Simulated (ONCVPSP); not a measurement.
**An ONCV potential for chlorine, from input to tests**

Aim: build the potential from the settings below, then test how well it stands in for the atom: other configurations, scattering, ghost states and the plane-wave cutoff that it needs.

Method: ONCVPSP 4.0.1.1 (patched build), PBE, scalar-relativistic.

### Step 1. The design

Typed settings, in words:

```
element                 : chlorine (Cl, Z = 17)
type                    : optimised norm-conserving Vanderbilt (ONCV)
frozen core             : [Ne]
valence charge          : 7
reference configuration : 3s2 3p5
partial waves           : 3s: rc 1.40 bohr, ncon 4, nbas 8, qcut 4.4 1/bohr, 2 projectors, debl 1.9 Ha; 3p: rc 1.60 bohr, ncon 4, nbas 7, qcut 4.1 1/bohr, 2 projectors, debl 2.2 Ha; d scattering state at 0.23 Ha: rc 1.60 bohr, ncon 5, nbas 9, qcut 4.2 1/bohr, 2 projectors, debl 2.8 Ha
local potential         : polynomial inside 1.05 bohr (lpopt 5, dvloc0 2 Ha)
core correction         : not asked for
```

The nodes and maxima of the atom's own shells, from an earlier all-electron run, set the scale for the radii.

All-electron outer shells of the reference configuration (PBE, scalar-relativistic, ld1.x):

```
shell  level (eV)  outermost node (bohr)  outermost maximum (bohr)
   2s     -252.70                   0.12                      0.36
   2p     -191.63                      –                      0.30
   3s      -20.69                   0.55                      1.29
   3p       -8.59                   0.53                      1.43
```

### Step 2. Generating the potential

File Cl.dat:

```
# ATOM AND REFERENCE CONFIGURATION
# atsym  z   nc   nv     iexc    psfile
  Cl 17.00    3    2        4      upf
#
#   n    l    f
    1    0    2.00
    2    0    2.00
    2    1    6.00
    3    0    2.00
    3    1    5.00
#
# PSEUDOPOTENTIAL AND OPTIMIZATION
# lmax
    2
#
#   l,   rc,      ep,       ncon, nbas, qcut
    0    1.40    0.00    4    8    4.40
    1    1.60    0.00    4    7    4.10
    2    1.60    0.23    5    9    4.20
#
# LOCAL POTENTIAL
# lloc, lpopt,  rc(5),   dvloc0
    4    5    1.05    2.00
#
# VANDERBILT-KLEINMAN-BYLANDER PROJECTORs
# l, nproj, debl
    0    2    1.90
    1    2    2.20
    2    2    2.80
#
# MODEL CORE CHARGE
# icmod, fcfact, rcfact
    0    0.00    0.00
#
# LOG DERIVATIVE ANALYSIS
# epsh1, epsh2, depsh
   -2.00    5.00    0.02
#
# OUTPUT GRID
# rlmax, drl
    6.00    0.01
#
# TEST CONFIGURATIONS
# ncnf
    4
# nvcnf
#   n    l    f
    2
    3    0    2.00
    3    1    4.00
#
    2
    3    0    2.00
    3    1    3.00
#
    2
    3    0    2.00
    3    1    2.00
#
    2
    3    0    2.00
    3    1    1.00
#
```

On the command line:

```console
$ oncvpsp.x < Cl.dat > Cl.out
```

The output, Cl.out (without the consistency checks and plot data):

```text
ONCVPSP  (Optimized Norm-Conservinng Vanderbilt PSeudopotential)
scalar-relativistic version 4.0.1.1, modified

#   n    l    f        energy (Ha)
    1    0    2.00    -1.0110868E+02
    2    0    2.00    -9.2864454E+00
    2    1    6.00    -7.0422518E+00
    3    0    2.00    -7.6041725E-01
    3    1    5.00    -3.1586689E-01

Reference configufation results
  iterations    23
  all-electron total energy (Ha)   -4.61433302D+02

Begin loop to  construct optimized pseudo wave functions
and semi-local pseudopoentials for all angular momenta

   Wellstate for l =  0  n =  4
     eigenvalue =   1.1396
     asymptotic potential =   1.6396
     half-point radius =  2.6138

Calculating optimized projector #   1

 for l=   0

    Fraction of norm inside rc  0.460664
    Optimizing pswf for qcut=   4.41 a_B^-1,  ecut=   9.74 Ha
    Residual kinetic energy error=  8.97D-03 Ha

    Energy error per electron        Cutoff
         Ha          eV             Ha
         0.01000     0.27211        9.51
         0.00100     0.02721       49.44
         0.00010     0.00272       86.59
         0.00001     0.00027      104.29

Calculating optimized projector #   2

 for l=   0

    Fraction of norm inside rc  0.162803
    Optimizing pswf for qcut=   4.41 a_B^-1,  ecut=   9.74 Ha
    Residual kinetic energy error=  1.22D-02 Ha

    Energy error per electron        Cutoff
         Ha          eV             Ha
         0.01000     0.27211       10.10
         0.00100     0.02721       25.26
         0.00010     0.00272       78.39
         0.00001     0.00027      123.07

   Wellstate for l =  1  n =  5
     eigenvalue =   1.8841
     asymptotic potential =   2.3841
     half-point radius =  3.9347

Calculating optimized projector #   1

 for l=   1

    Fraction of norm inside rc  0.442175
    Optimizing pswf for qcut=   4.11 a_B^-1,  ecut=   8.43 Ha
    Residual kinetic energy error=  3.65D-04 Ha

    Energy error per electron        Cutoff
         Ha          eV             Ha
         0.01000     0.27211        5.25
         0.00100     0.02721        7.36
         0.00010     0.00272       24.76
         0.00001     0.00027       53.53

Calculating optimized projector #   2

 for l=   1

    Fraction of norm inside rc  0.098278
    Optimizing pswf for qcut=   4.11 a_B^-1,  ecut=   8.43 Ha
    Residual kinetic energy error=  8.49D-04 Ha

    Energy error per electron        Cutoff
         Ha          eV             Ha
         0.01000     0.27211        6.19
         0.00100     0.02721        8.35
         0.00010     0.00272       16.85
         0.00001     0.00027       36.02

   Wellstate for l =  2  n =  3
     eigenvalue =   0.2300
     asymptotic potential =   0.7300
     half-point radius =  5.7996

   Wellstate for l =  2  n =  5
     eigenvalue =   3.0300
     asymptotic potential =   3.5300
     half-point radius =  3.3243

Calculating optimized projector #   1

 for l=   2

    Fraction of norm inside rc  0.148780
    Optimizing pswf for qcut=   4.21 a_B^-1,  ecut=   8.86 Ha
    Residual kinetic energy error=  3.08D-02 Ha

    Energy error per electron        Cutoff
         Ha          eV             Ha
         0.01000     0.27211       12.67
         0.00100     0.02721       87.05
         0.00010     0.00272      111.53
         0.00001     0.00027      123.28

Calculating optimized projector #   2

 for l=   2

    Fraction of norm inside rc  0.138338
    Optimizing pswf for qcut=   4.21 a_B^-1,  ecut=   8.86 Ha
    Residual kinetic energy error=  3.95D-01 Ha

    Energy error per electron        Cutoff
         Ha          eV             Ha
         0.01000     0.27211       20.31
         0.00100     0.02721       41.15
         0.00010     0.00272       99.13
         0.00001     0.00027      147.35

Construct Vanderbilt / Kleinmman-Bylander projectors

B matrix Hermiticity error, ll=   0
   1   2    1.5604E-04

  Orthonormal projector coefficients  8.2442E+00  2.6296E+00

B matrix Hermiticity error, ll=   1
   1   2   -1.1665E-04

  Orthonormal projector coefficients  2.8653E+00  7.0524E-01

B matrix Hermiticity error, ll=   2
   1   2   -6.7891E-05

  Orthonormal projector coefficients -1.2026E+01 -2.6501E+00

Pseudoatom total energy  -14.930944

Diagnostic tests using Vanderbilt-Kleinman-Bylander pseudopotentials
  1 or more projectors used as specified by nproj input data

   l    rcore       rmatch      e in        delta e   norm test  slope test

   0   1.4043791   1.4470191  -0.7604173  -0.0000080   1.0000497   1.0000776
   0   1.4043791   1.4470191   1.1395827   0.0000008   1.0002032   1.0002032

   1   1.6019167   1.6505544  -0.3158669  -0.0000024   1.0000361   1.0000557
   1   1.6019167   1.6505544   1.8841331   0.0000029   1.0001930   1.0001930

   2   1.6019167   1.6505544   0.2300000   0.0000061   1.0000405   1.0000405
   2   1.6019167   1.6505544   3.0300000   0.0000169   1.0001731   1.0001731

 Testing for bound ghosts
   n   l    E NL Schr. Eq   E Basis Diag.   E Cutoff

   1   0       -0.760425       -0.756301    132.36

   2   1       -0.315869       -0.308385     86.21

 Testing for highly-localized positive-energy ghosts
       l    <radius>/rc     E Basis Diag.   E Cutoff

       0        0.991366        9.127967    132.36  WARNING - GHOST(+)

Test configuration 0

   n   l     f        eae           eps        diff
   1   0  2.0000 -101.10868280
   2   0  2.0000   -9.28644538
   2   1  6.0000   -7.04225176
   3   0  2.0000   -0.76041725   -0.76042526   -8.01D-06
   3   1  5.0000   -0.31586689   -0.31586930   -2.40D-06

    Total energies and differences
      AE_ref= -4.61433302D+02  AE_tst= -4.61433302D+02  dif=  0.00D+00
      PS_ref= -1.49309440D+01  PS_tst= -1.49309440D+01  dif= -8.88D-15
      PSP excitation error=  8.88D-15

Test configuration 1

   n   l     f        eae           eps        diff
   1   0  2.0000 -101.58997250
   2   0  2.0000   -9.75782389
   2   1  6.0000   -7.51474620
   3   0  2.0000   -1.17943899   -1.17944429   -5.30D-06
   3   1  4.0000   -0.71388463   -0.71378316    1.01D-04

    Total energies and differences
      AE_ref= -4.61433302D+02  AE_tst= -4.60923400D+02  dif=  5.10D-01
      PS_ref= -1.49309440D+01  PS_tst= -1.44210266D+01  dif=  5.10D-01
      PSP excitation error= -1.45D-05

Test configuration 2

   n   l     f        eae           eps        diff
   1   0  2.0000 -102.16287788
   2   0  2.0000  -10.31132582
   2   1  6.0000   -8.07035097
   3   0  2.0000   -1.65066312   -1.65039981    2.63D-04
   3   1  3.0000   -1.16439521   -1.16376922    6.26D-04

    Total energies and differences
      AE_ref= -4.61433302D+02  AE_tst= -4.59988241D+02  dif=  1.45D+00
      PS_ref= -1.49309440D+01  PS_tst= -1.34861085D+01  dif=  1.44D+00
      PSP excitation error=  2.26D-04

Test configuration 3

   n   l     f        eae           eps        diff
   1   0  2.0000 -102.81896836
   2   0  2.0000  -10.93703232
   2   1  6.0000   -8.69929363
   3   0  2.0000   -2.16371979   -2.16257587    1.14D-03
   3   1  2.0000   -1.65791535   -1.65587967    2.04D-03

    Total energies and differences
      AE_ref= -4.61433302D+02  AE_tst= -4.58580469D+02  dif=  2.85D+00
      PS_ref= -1.49309440D+01  PS_tst= -1.20794693D+01  dif=  2.85D+00
      PSP excitation error=  1.36D-03

Test configuration 4

   n   l     f        eae           eps        diff
   1   0  2.0000 -103.55345251
   2   0  2.0000  -11.62888412
   2   1  6.0000   -9.39564964
   3   0  2.0000   -2.71129017   -2.70805829    3.23D-03
   3   1  1.0000   -2.18760453   -2.18251651    5.09D-03

    Total energies and differences
      AE_ref= -4.61433302D+02  AE_tst= -4.56660580D+02  dif=  4.77D+00
      PS_ref= -1.49309440D+01  PS_tst= -1.01628307D+01  dif=  4.77D+00
      PSP excitation error=  4.61D-03
```

It took 4.3 s on 1 thread of Neoverse-N1, shared host.

Partial waves on a coarse radial grid (AE all-electron, PS pseudo):

```csv
r (bohr),3p AE,3p PS
0.080,-0.1456,0.0067
0.160,-0.3056,0.0264
0.240,-0.3601,0.0588
0.320,-0.3195,0.1028
0.400,-0.2185,0.1567
0.480,-0.0870,0.2181
0.560,0.0542,0.2844
0.640,0.1915,0.3529
0.720,0.3174,0.4213
0.800,0.4278,0.4876
0.880,0.5218,0.5503
0.960,0.5993,0.6081
1.040,0.6608,0.6593
1.120,0.7075,0.7024
1.200,0.7407,0.7360
1.280,0.7622,0.7593
1.360,0.7736,0.7723
1.440,0.7764,0.7761
1.520,0.7722,0.7722
1.600,0.7623,0.7622
1.680,0.7478,0.7477
1.760,0.7296,0.7296
1.840,0.7087,0.7087
1.920,0.6858,0.6858
2.000,0.6615,0.6614
2.080,0.6362,0.6361
```

### Step 3. Transferability, from the output's test configurations

Energies count from the reference configuration 3s2 3p5; the error is all-electron less pseudo.

```csv
valence configuration,charge,ΔE all-electron (eV),error AE − PS (meV)
3s2 3p4,+1,13.875,-0.4
3s2 3p3,+2,39.322,+6.1
3s2 3p2,+3,77.630,+37
3s2 3p1,+4,129.872,+125
```

### Step 4. Scattering by logarithmic derivatives

Taken from the files of the generation run. The phase is arctan(r·R′/R) of the radial function R, unwrapped, with energies in Ha. A pole is an energy at which the radial function vanishes at the test radius. The pseudo phase is shifted by a multiple of π to meet the all-electron one at the reference energy. Levels narrower than the energy grid can be missing from the poles. The last column is the largest difference on the grid between −0.5 and +0.5 Ha.

```tsv
channel	radius (bohr)	reference (Ha)	poles AE	poles PS	window around the reference with phases within 0.05 rad (Ha)	largest difference near zero (rad)
s	1.42	-0.76	2.22	2.21	the whole range	0.000
p	1.62	-0.32	1.61	1.61	below 4.6	0.000
d	1.62	0.23	2.17	2.17	the whole range	0.000
```

Phases (rad) along the scan:

```csv
E (Ha),d AE,d PS,s AE,s PS
-1.98,1.141,1.141,0.272,0.271
-1.62,1.081,1.081,-0.133,-0.133
-1.26,0.995,0.994,-0.544,-0.544
-0.90,0.860,0.860,-0.857,-0.857
-0.54,0.630,0.630,-1.067,-1.067
-0.18,0.218,0.218,-1.207,-1.207
0.18,-0.382,-0.382,-1.305,-1.305
0.54,-0.880,-0.880,-1.377,-1.377
0.90,-1.169,-1.169,-1.434,-1.434
1.26,-1.339,-1.339,-1.479,-1.479
1.62,-1.450,-1.450,-1.517,-1.517
1.98,-1.533,-1.533,-1.551,-1.551
2.34,-1.603,-1.603,-1.581,-1.581
2.70,-1.670,-1.670,-1.609,-1.610
3.06,-1.742,-1.742,-1.637,-1.638
3.42,-1.832,-1.833,-1.665,-1.667
3.78,-1.964,-1.965,-1.694,-1.697
4.14,-2.195,-2.198,-1.726,-1.732
4.50,-2.675,-2.691,-1.761,-1.772
4.86,-3.460,-3.488,-1.803,-1.823
```

### Step 5. Convergence and ghost test

From the same output: the cutoffs (Ha) at which the residual kinetic energy of the hardest occupied pseudo-wave falls to 1 and 0.1 mHa per electron are 49 Ha and 87 Ha.

The program's own ghost test: no bound ghost flagged; GHOST(+) flagged for s at 248.4 eV.

Cutoff (Ha) at which the first wave of each channel reaches a given error (Ha per electron):

```csv
error,s,p,d
1.0e-02,9.5,5.2,12.7
3.2e-03,20.1,6.3,31.3
1.0e-03,49.4,7.4,87.0
3.2e-04,78.6,9.4,102.7
1.0e-04,86.6,24.8,111.5
3.2e-05,92.8,46.7,117.9
1.0e-05,104.3,53.5,123.3
```

### Step 6. Outcome

```
                                                quantity                  value
  cutoffs for 1 and 0.1 mHa per electron, occupied waves        49 Ha and 87 Ha
                                            bound ghosts             none found
                                          GHOST(+) flags            s at 248 eV
                            largest test error (AE − PS)  +125 meV, for 3s2 3p1
largest phase difference near zero energy, channels read              0.000 rad
```

**Reading.** By total energies transferability is fair for so large an energy: the largest error is 125 meV on 129.9 eV, for 3s2 3p1. That test lies far up in energy; among those under 40 eV, nearer to bonding, the largest error is 6.1 meV. The potential is hard: the looser tolerance needs 49 Ha. At the looser tolerance the 3s wave is the slowest; 3p needs 7 Ha. That counts occupied waves only; other projectors can need more. It is free of bound ghosts as far as tested. Near zero energy the phases of the channels with partial waves agree within 0.001 rad. The program also flags highly localised states, GHOST(+) (s).
